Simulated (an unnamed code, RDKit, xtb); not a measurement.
**C6H6Cl2O: ranking a sample of isomers**

Which of a sample of isomers of C6H6Cl2O is the most stable in the gas at 298.15 K, and what are its properties? The sample is small against all isomers, and the most stable one of this formula need not be in it.

The funnel: GFN2-xTB relaxations, single points with a density functional, relaxations at PBE0-D3(BJ)/def2-SVP, harmonic vibrations (at GFN2-xTB), and a last energy at a higher level. All values are calculated.

## 1. Possible bonding patterns

Isomers were taken from a list of plausible structures; this is a sample, not all of them. That gives 14 candidates.

| label | SMILES | spin |
| --- | --- | --- |
| c137 | O=C/C(Cl)=C\C/C=C\Cl | singlet |
| c146 | C=CC(=C)O/C(Cl)=C/Cl | singlet |
| c197 | O=C1C=C[C@H](C(Cl)Cl)C1 | singlet |
| c348 | C=CCC(=C=O)C(Cl)Cl | singlet |
| c353 | O[C@@H]1CC(Cl)=CC=C1Cl | singlet |
| c398 | C=CC(=C)O/C(Cl)=C\Cl | singlet |
| c439 | CC/C(Cl)=C1/C=C(Cl)O1 | singlet |
| c495 | C=CC1=CC(Cl)(Cl)CO1 | singlet |
| c523 | O=C/C=C/CC=C(Cl)Cl | singlet |
| c684 | ClC(Cl)C1=CCC=CO1 | singlet |
| c876 | ClC(Cl)Cc1ccco1 | singlet |
| c937 | O=C[C@]1(C(Cl)Cl)C=CC1 | singlet |
| c953 | C=C1C[C@H](Cl)C=C(Cl)O1 | singlet |
| c954 | O=C1C=C(Cl)[C@H](CCl)C1 | singlet |

Candidates are built by distance geometry, with a force field where one applies, in up to four conformers (letters a to d).

## 2. Cheap relaxation of all starts

All 36 starts are relaxed the same way. One of them, c953b (taken from a list of plausible isomers, embedded by distance geometry and MMFF94), in full:

Contents of start.xyz:

```xyz
15
c953b
C     -1.037939     0.349770    -1.684607
C     -0.889345    -0.503477    -0.622229
C      0.375366    -0.533548     0.221179
C      0.791916    -1.884735     0.658366
C     -0.390771    -2.749267     0.971692
C     -1.653289    -2.444113     0.539629
Cl     1.687710    -2.717055    -0.696301
Cl    -2.919379    -3.427380     0.994885
O     -1.896714    -1.347566    -0.227803
H     -1.973013     0.299134    -2.258962
H     -0.253964     1.037015    -2.020467
H      0.177935     0.079828     1.135799
H      1.206051     0.035936    -0.262813
H      1.459289    -1.845583     1.478755
H     -0.224849    -3.644678     1.556088
```

Run with:

```console
xtb start.xyz --gfn 2 --opt
```

Log, shortened:

```text
* xtb version 6.7.1
[...]
          :  # basis functions                  54          :
[...]
          :  # electrons                        50          :
[...]
          :  Hamiltonian                  GFN2-xTB          :
[...]
          :  net charge                          0          :
          :  unpaired electrons                  0          :
[...]
   *** convergence criteria satisfied after 14 iterations ***
[...]
   *** GEOMETRY OPTIMIZATION CONVERGED AFTER 10 ITERATIONS ***
[...]
   *** convergence criteria satisfied after 3 iterations ***
[...]
         ::                     SUMMARY                     ::
         :::::::::::::::::::::::::::::::::::::::::::::::::::::
         :: total energy             -29.048546422178 Eh    ::
         :: gradient norm              0.000669580382 Eh/a0 ::
         :: HOMO-LUMO gap              3.936352742343 eV    ::
         ::.................................................::
         :: SCC energy               -29.333913949141 Eh    ::
         :: -> isotropic ES            0.023033171153 Eh    ::
         :: -> anisotropic ES          0.000692507817 Eh    ::
         :: -> anisotropic XC          0.007669649569 Eh    ::
         :: -> dispersion             -0.014180201602 Eh    ::
         :: repulsion energy           0.285367526963 Eh    ::
         :: add. restraining           0.000000000000 Eh    ::
         :: total charge              -0.000000000000 e     ::
         :::::::::::::::::::::::::::::::::::::::::::::::::::::
[...]
        25        2.0000           -0.3959086             -10.7732 (HOMO)
        26                         -0.2512503              -6.8369 (LUMO)
[...]
     #   Z          covCN         q      C6AA      α(0)
     1   6          2.839    -0.121    31.071     9.135
     2   6          2.851     0.141    24.918     8.181
     3   6          3.839    -0.079    21.983     6.670
     4   6          3.777     0.077    19.320     6.262
     5   6          2.970    -0.101    30.542     9.065
     6   6          2.772     0.223    23.298     7.905
     7  17          0.947    -0.211   105.812    15.737
     8  17          0.966    -0.130   103.221    15.543
     9   8          1.740    -0.214    17.543     5.655
    10   1          0.926     0.071     2.076     2.253
    11   1          0.926     0.063     2.170     2.303
    12   1          0.924     0.066     2.128     2.281
    13   1          0.925     0.076     2.025     2.225
    14   1          0.925     0.069     2.096     2.264
[...]
molecular dipole:
                 x           y           z       tot (Debye)
 q only:        0.397       0.938       0.511
   full:        0.379       0.775       0.524       2.565
molecular quadrupole (traceless):
[...]
          | TOTAL ENERGY              -29.048546422178 Eh   |
          | GRADIENT NORM               0.000669580382 Eh/α |
          | HOMO-LUMO GAP               3.936352742343 eV   |
           -------------------------------------------------
[...]
```

Hardware: 4 threads of Arm Neoverse V2, shared host.

## 3. What the search left

36 of the 36 relaxations converged; 2 ended on a minimum already found. 34 distinct structures remain, the lowest 22 here:

| label | start | SMILES after | spin | energy (kcal/mol) |
| --- | --- | --- | --- | --- |
| c876a | drawn | ClC(Cl)Cc1ccco1 | singlet | 0.0 |
| c876b | drawn | ClC(Cl)Cc1ccco1 | singlet | 0.7 |
| c876c | drawn | ClC(Cl)Cc1ccco1 | singlet | 0.7 |
| c876d | drawn | ClC(Cl)Cc1ccco1 | singlet | 1.7 |
| c954b | drawn | O=C1C=C(Cl)[C@H](CCl)C1 | singlet | 2.0 |
| c954a | drawn | O=C1C=C(Cl)[C@H](CCl)C1 | singlet | 2.3 |
| c954c | drawn | O=C1C=C(Cl)[C@H](CCl)C1 | singlet | 3.4 |
| c953b | drawn | C=C1C[C@H](Cl)C=C(Cl)O1 | singlet | 9.2 |
| c353a | drawn | O[C@@H]1CC(Cl)=CC=C1Cl | singlet | 9.4 |
| c197a | drawn | O=C1C=C[C@H](C(Cl)Cl)C1 | singlet | 9.4 |
| c197b | drawn | O=C1C=C[C@H](C(Cl)Cl)C1 | singlet | 9.5 |
| c953a | drawn | C=C1C[C@H](Cl)C=C(Cl)O1 | singlet | 10.5 |
| c684a | drawn | ClC(Cl)C1=CCC=CO1 | singlet | 16.3 |
| c495a | drawn | C=CC1=CC(Cl)(Cl)CO1 | singlet | 17.3 |
| c439a | drawn | CC/C(Cl)=C1/C=C(Cl)O1 | singlet | 35.6 |
| c439b | drawn | CC/C(Cl)=C1/C=C(Cl)O1 | singlet | 36.6 |
| c137a | drawn | O=C/C(Cl)=C\C/C=C\Cl | singlet | 38.2 |
| c523b | drawn | O=C/C=C/CC=C(Cl)Cl | singlet | 38.4 |
| c523d | drawn | O=C/C=C/CC=C(Cl)Cl | singlet | 38.5 |
| c523a | drawn | O=C/C=C/CC=C(Cl)Cl | singlet | 38.5 |
| c137c | drawn | O=C/C(Cl)=C\C/C=C\Cl | singlet | 38.5 |
| c523c | drawn | O=C/C=C/CC=C(Cl)Cl | singlet | 38.6 |

## 4. Second filter: single points

A choice of the minima (the low ones first, few conformers of a pattern, up to a cap) and the lowest that fell apart get a single point at r2SCAN-D4/def2-SVP on the tight-binding geometry, and one at HF/STO-3G for comparison. The lowest singlets are also tried as triplets at the same geometry (label ending in t). Within 30 kcal/mol but not screened, among others: c876c, c876d, c954c. The first, c876a:

Contents of input.yaml:

```yaml
crystal:
  periodic: [false, false, false]
  atoms:
    - {symbol: C, position_ang: [-1.495658, 0.211049, -1.289974]}
    - {symbol: C, position_ang: [-1.758511, -1.200181, -0.777424]}
    - {symbol: C, position_ang: [-0.741077, -1.575963, 0.247388]}
    - {symbol: C, position_ang: [-0.813279, -1.684793, 1.603697]}
    - {symbol: C, position_ang: [0.487124, -2.037795, 2.042296]}
    - {symbol: C, position_ang: [1.250235, -2.111943, 0.920564]}
    - {symbol: Cl, position_ang: [-2.636469, 0.624153, -2.592080]}
    - {symbol: Cl, position_ang: [-1.659874, 1.391309, 0.030169]}
    - {symbol: O, position_ang: [0.518221, -1.833257, -0.171295]}
    - {symbol: H, position_ang: [-0.487214, 0.314957, -1.694910]}
    - {symbol: H, position_ang: [-1.700566, -1.884014, -1.627915]}
    - {symbol: H, position_ang: [-2.755531, -1.255586, -0.340392]}
    - {symbol: H, position_ang: [-1.680377, -1.534909, 2.213009]}
    - {symbol: H, position_ang: [0.802053, -2.207834, 3.050756]}
    - {symbol: H, position_ang: [2.285211, -2.345523, 0.769546]}
basis:
  gaussian:
    orbitals: def2-SVP
hamiltonian:
  xc: r2scan
  dispersion: d4
scf:
  lower_state_search: "off"
```

Run with:

```console
dft run input.yaml --threads 4 --pin off --max-ram 7830MiB --events-out events.jsonl --progress --plain --runs-dir runs
```

Log, shortened:

```text
Warning: RAYON_NUM_THREADS=4 ignored (pool sized by the plan → 4); use --threads N
Functional definition: r2SCAN
  name "r2SCAN"
[...]
1829 factors; their error is unknown
[...]
mean field -33391.19049765 eV, -1227.1036174269 hartree, gradient 3.0e-6 eV, S^2 0.000000; 0 other end points of the search recorded, 0 dependent functions left out
reference -33391.19050776 eV, -1227.1036177983 hartree; 42, 42 occupied and 122, 122 virtual orbitals, 1829 factors
Total energy: -33391.31694753 eV, -1227.1082643742 hartree
Checks for a lower state left out: stability, starts, cluster_reference, orbital_swaps, neighbouring_geometries, increment
```

Wall time 2.9 s (4 threads of Arm Neoverse V2, shared host); peak memory 0.25 GiB.

Relative energies in kcal/mol, each column from its lowest structure that stays in one piece:

| label | SMILES | spin | GFN2-xTB | HF/STO-3G | r2SCAN-D4/def2-SVP |
| --- | --- | --- | --- | --- | --- |
| c954b | O=C1C=C(Cl)[C@H](CCl)C1 | singlet | 2.0 | 0.3 | 0.0 |
| c954a | O=C1C=C(Cl)[C@H](CCl)C1 | singlet | 2.3 | 0.0 | 0.9 |
| c197b | O=C1C=C[C@H](C(Cl)Cl)C1 | singlet | 9.5 | 5.9 | 5.8 |
| c197a | O=C1C=C[C@H](C(Cl)Cl)C1 | singlet | 9.4 | 5.9 | 6.0 |
| c876a | ClC(Cl)Cc1ccco1 | singlet | 0.0 | 0.0 | 9.1 |
| c876b | ClC(Cl)Cc1ccco1 | singlet | 0.7 | 0.8 | 9.9 |
| c353a | O[C@@H]1CC(Cl)=CC=C1Cl | singlet | 9.4 | 20.9 | 15.5 |
| c953b | C=C1C[C@H](Cl)C=C(Cl)O1 | singlet | 9.2 | 14.7 | 20.9 |
| c953a | C=C1C[C@H](Cl)C=C(Cl)O1 | singlet | 10.5 | 15.7 | 22.7 |
| c495a | C=CC1=CC(Cl)(Cl)CO1 | singlet | 17.3 | 19.8 | 26.1 |
| c684a | ClC(Cl)C1=CCC=CO1 | singlet | 16.3 | 17.4 | 28.3 |
| c954bt | O=C1C=C(Cl)[C@H](CCl)C1 | triplet | – | – | 74.0 |
| c197bt | O=C1C=C[C@H](C(Cl)Cl)C1 | triplet | – | – | 78.5 |


## 5. Third filter: density-functional geometries

4 candidates are relaxed at PBE0-D3(BJ)/def2-SVP (chosen among the lowest in one piece, one conformer a pattern). The first, c954b:

Contents of input.yaml:

```yaml
basis:
  gaussian:
    orbitals: def2-SVP
crystal:
  periodic: [false, false, false]
  atoms:
    - {symbol: C, position_ang: [-1.378170, -1.818115, 0.459788]}
    - {symbol: C, position_ang: [-2.381007, -0.796726, 0.786479]}
    - {symbol: C, position_ang: [-1.780629, 0.365911, 1.048656]}
    - {symbol: C, position_ang: [-0.279778, 0.313894, 0.925884]}
    - {symbol: C, position_ang: [0.243822, 1.343341, -0.073581]}
    - {symbol: C, position_ang: [-0.014832, -1.139723, 0.516154]}
    - {symbol: Cl, position_ang: [-2.540601, 1.824282, 1.486377]}
    - {symbol: Cl, position_ang: [-0.485578, 1.087749, -1.685790]}
    - {symbol: O, position_ang: [-1.577436, -2.977015, 0.203161]}
    - {symbol: H, position_ang: [-3.435450, -1.000996, 0.803698]}
    - {symbol: H, position_ang: [0.175746, 0.547219, 1.894507]}
    - {symbol: H, position_ang: [-0.019111, 2.353961, 0.237775]}
    - {symbol: H, position_ang: [1.323319, 1.257661, -0.190652]}
    - {symbol: H, position_ang: [0.629368, -1.667098, 1.218577]}
    - {symbol: H, position_ang: [0.445907, -1.204442, -0.469713]}
hamiltonian:
  xc: {name: PBE0}
  dispersion: d3bj
scf:
  lower_state_search: off
relax:
  f_tol: 0.006
```

Run with:

```console
dft run input.yaml --threads 4 --pin off --max-ram 7830MiB --events-out events.jsonl --progress --plain --runs-dir runs
```

Log:

```text
Warning: RAYON_NUM_THREADS=4 ignored (pool sized by the plan → 4); use --threads N
The last accepted step is kept in runs//last_step.txt (removed where the run ends without a failure and the disk answers)
Functional definition: PBE0
  name "PBE0"
  parameter a = 0.25
  parameter kappa = 0.804
  parameter beta = 0.06672455060314922
  exchange = (1 - a)*pbe_x(kappa = kappa, mu = beta*pi^2/3) + a*exact_x
  correlation = pbe_c(beta = beta)
these checks for a lower state are left out or cut short: stability, starts, cluster_reference, orbital_swaps, neighbouring_geometries, increment
1820 factors; integrals over basis functions are off by at most 4.1e-4 eV
mean field evaluation 1: about -33371.7755 eV, gradient 5.9e1 eV
mean field evaluation 2: about -33365.1391 eV, gradient 8.1e1 eV
mean field evaluation 4: about -33379.9406 eV, gradient 7.7e0 eV
mean field evaluation 8: about -33380.1312 eV, gradient 1.7e-1 eV
mean field evaluation 16: about -33380.1313 eV, gradient 3.2e-5 eV
mean field -33380.13128196 eV, -1226.6971987465 hartree, gradient 2.0e-6 eV, S^2 0.000000; 0 other end points of the search recorded, 0 dependent functions left out
the calculation of the forces begins
reference -33380.13130916 eV, -1226.6971997459 hartree; 42, 42 occupied and 122, 122 virtual orbitals, 1820 factors
relax step   1: F+E_penalty+E_count = -33380.58784002 eV  Δ(F+E_penalty+E_count) = +0.000e0 eV  max|allowed force component| = 5.846e-1 eV/Å  Δτ_max = 0.0000 Å  (17 SCF iters, accepted)
these checks for a lower state are left out or cut short: stability, starts, cluster_reference, orbital_swaps, neighbouring_geometries, increment
1820 factors; integrals over basis functions are off by at most 4.1e-4 eV
mean field -33380.16127194 eV, -1226.6983008580 hartree, gradient 1.5e-6 eV, S^2 0.000000; 0 other end points of the search recorded, 0 dependent functions left out
the calculation of the forces begins
reference -33380.16129921 eV, -1226.6983018600 hartree; 42, 42 occupied and 122, 122 virtual orbitals, 1820 factors
relax step   2: F+E_penalty+E_count = -33380.61363890 eV  Δ(F+E_penalty+E_count) = -2.580e-2 eV  max|allowed force component| = 1.602e-1 eV/Å  Δτ_max = 0.0832 Å  (22 SCF iters, accepted)
these checks for a lower state are left out or cut short: stability, starts, cluster_reference, orbital_swaps, neighbouring_geometries, increment
1820 factors; integrals over basis functions are off by at most 4.2e-4 eV
mean field evaluation 32: about -33380.1650 eV, gradient 2.3e-4 eV
mean field -33380.16495579 eV, -1226.6984362370 hartree, gradient 2.8e-6 eV, S^2 0.000000; 0 other end points of the search recorded, 0 dependent functions left out
the calculation of the forces begins
reference -33380.16498304 eV, -1226.6984372383 hartree; 42, 42 occupied and 122, 122 virtual orbitals, 1820 factors
relax step   3: F+E_penalty+E_count = -33380.61668973 eV  Δ(F+E_penalty+E_count) = -3.051e-3 eV  max|allowed force component| = 1.196e-1 eV/Å  Δτ_max = 0.0376 Å  (22 SCF iters, accepted)
[... from here on, the SCF cycles and remarks between the steps are left out ...]
relax step   4: F+E_penalty+E_count = -33380.61737838 eV  Δ(F+E_penalty+E_count) = -6.886e-4 eV  max|allowed force component| = 7.562e-2 eV/Å  Δτ_max = 0.0098 Å  (21 SCF iters, accepted)
relax step   5: F+E_penalty+E_count = -33380.61771856 eV  Δ(F+E_penalty+E_count) = -3.402e-4 eV  max|allowed force component| = 1.701e-2 eV/Å  Δτ_max = 0.0055 Å  (16 SCF iters, accepted)
relax step   6: F+E_penalty+E_count = -33380.61781251 eV  Δ(F+E_penalty+E_count) = -9.394e-5 eV  max|allowed force component| = 8.657e-3 eV/Å  Δτ_max = 0.0044 Å  (15 SCF iters, accepted)
relax step   7: F+E_penalty+E_count = -33380.61790437 eV  Δ(F+E_penalty+E_count) = -9.186e-5 eV  max|allowed force component| = 1.975e-2 eV/Å  Δτ_max = 0.0074 Å  (15 SCF iters, accepted)
relax step   8: F+E_penalty+E_count = -33380.61804602 eV  Δ(F+E_penalty+E_count) = -1.416e-4 eV  max|allowed force component| = 2.537e-2 eV/Å  Δτ_max = 0.0157 Å  (22 SCF iters, accepted)
relax step   9: F+E_penalty+E_count = -33379.04948765 eV  Δ(F+E_penalty+E_count) = +1.569e0 eV  max|allowed force component| = 8.199e0 eV/Å  Δτ_max = 0.1552 Å  (28 SCF iters, rejected (line search))
relax step  10: F+E_penalty+E_count = -33380.61819892 eV  Δ(F+E_penalty+E_count) = -1.529e-4 eV  max|allowed force component| = 5.118e-2 eV/Å  Δτ_max = 0.0206 Å  (21 SCF iters, accepted)
relax step  11: F+E_penalty+E_count = -33380.61839563 eV  Δ(F+E_penalty+E_count) = -1.967e-4 eV  max|allowed force component| = 6.202e-2 eV/Å  Δτ_max = 0.0449 Å  (21 SCF iters, accepted)
relax step  12: F+E_penalty+E_count = -33380.61832031 eV  Δ(F+E_penalty+E_count) = +7.533e-5 eV  max|allowed force component| = 7.796e-2 eV/Å  Δτ_max = 0.0151 Å  (21 SCF iters, rejected (line search))
relax step  13: F+E_penalty+E_count = -33380.61851852 eV  Δ(F+E_penalty+E_count) = -1.229e-4 eV  max|allowed force component| = 1.404e-2 eV/Å  Δτ_max = 0.0032 Å  (15 SCF iters, accepted)
relax step  14: F+E_penalty+E_count = -33380.61852645 eV  Δ(F+E_penalty+E_count) = -7.936e-6 eV  max|allowed force component| = 6.665e-3 eV/Å  Δτ_max = 0.0030 Å  (15 SCF iters, accepted)
relax step  15: F+E_penalty+E_count = -33380.61853669 eV  Δ(F+E_penalty+E_count) = -1.023e-5 eV  max|allowed force component| = 6.375e-3 eV/Å  Δτ_max = 0.0046 Å  (15 SCF iters, accepted)
these checks for a lower state are left out or cut short: stability, starts, cluster_reference, orbital_swaps, neighbouring_geometries, increment
1820 factors; integrals over basis functions are off by at most 4.3e-4 eV
mean field -33380.16771097 eV, -1226.6985374880 hartree, gradient 1.8e-6 eV, S^2 0.000000; 0 other end points of the search recorded, 0 dependent functions left out
the calculation of the forces begins
reference -33380.16773832 eV, -1226.6985384928 hartree; 42, 42 occupied and 122, 122 virtual orbitals, 1820 factors
relax step  16: F+E_penalty+E_count = -33380.61853892 eV  Δ(F+E_penalty+E_count) = -2.228e-6 eV  max|allowed force component| = 2.673e-3 eV/Å  Δτ_max = 0.0025 Å  (14 SCF iters, accepted)
Total energy: -33380.61856626 eV, -1226.7151061141 hartree
Atom 0 at    -1.385575    -1.844856     0.509646 Å, force     0.000488    -0.002673    -0.000400 eV/Å
Atom 1 at    -2.405561    -0.821935     0.818542 Å, force    -0.000906    -0.000020     0.000545 eV/Å
Atom 2 at    -1.793287     0.354515     1.017615 Å, force    -0.000389    -0.000013    -0.000307 eV/Å
Atom 3 at    -0.291883     0.309122     0.882070 Å, force     0.001318    -0.000335    -0.000408 eV/Å
Atom 4 at     0.265681     1.364183    -0.060435 Å, force    -0.000098     0.000015    -0.000850 eV/Å
Atom 5 at    -0.030016    -1.145067     0.475623 Å, force     0.001144    -0.000575     0.000064 eV/Å
Atom 6 at    -2.558061     1.831150     1.418320 Å, force    -0.000410     0.000856     0.000396 eV/Å
Atom 7 at    -0.349364     1.166912    -1.724215 Å, force     0.000259     0.000119     0.000421 eV/Å
Atom 8 at    -1.575302    -3.019311     0.317198 Å, force     0.000363     0.002464     0.000319 eV/Å
Atom 9 at    -3.473613    -1.025608     0.881153 Å, force     0.000107    -0.000248    -0.000215 eV/Å
Atom 10 at     0.144678     0.529659     1.874119 Å, force    -0.000350    -0.000304    -0.000223 eV/Å
Atom 11 at    -0.020628     2.370728     0.273106 Å, force     0.000085    -0.000193     0.000173 eV/Å
Atom 12 at     1.361303     1.301525    -0.104824 Å, force    -0.000124    -0.000046     0.000050 eV/Å
Atom 13 at     0.677225    -1.667620     1.135572 Å, force    -0.000901     0.000623    -0.000869 eV/Å
Atom 14 at     0.359971    -1.213493    -0.552170 Å, force    -0.000585     0.000330     0.001304 eV/Å
Dipole moment:     0.357340     0.546449     0.384360 e Å
Checks for a lower state left out: stability, starts, cluster_reference, orbital_swaps, neighbouring_geometries, increment
```

It took 49 s on 4 threads of Arm Neoverse V2, shared host; peak memory 0.5 GiB.

Energy change by step (eV): 0.0000, -0.0258, -0.0289, -0.0295, -0.0299, -0.0300, -0.0301, -0.0302, 1.5384, -0.0304, -0.0306, -0.0305, -0.0307, -0.0307, -0.0307, -0.0307.

After the run. Bond lengths: C1–C2 1.477 Å, C2–C3 1.341 Å, C3–C4 1.508 Å, C4–C5 1.521 Å, C1–C6 1.526 Å, C4–C6 1.532 Å, C3–Cl7 1.711 Å, C5–Cl8 1.785 Å, C1–O9 1.205 Å, C2–H10 1.089 Å, C4–H11 1.106 Å, C5–H12 1.098 Å, C5–H13 1.098 Å, C6–H14 1.099 Å, C6–H15 1.101 Å. Some angles: C1–C2–C3 108.9°, C2–C1–C6 107.5°, C2–C1–O9 126.8°, C6–C1–O9 125.7°, C2–C3–C4 114.5°, C2–C3–Cl7 126.0°, C4–C3–Cl7 119.5°, C3–C4–C5 113.6°, C3–C4–C6 102.9°, C5–C4–C6 115.6°.

(Part 1 of 2 ends here.)
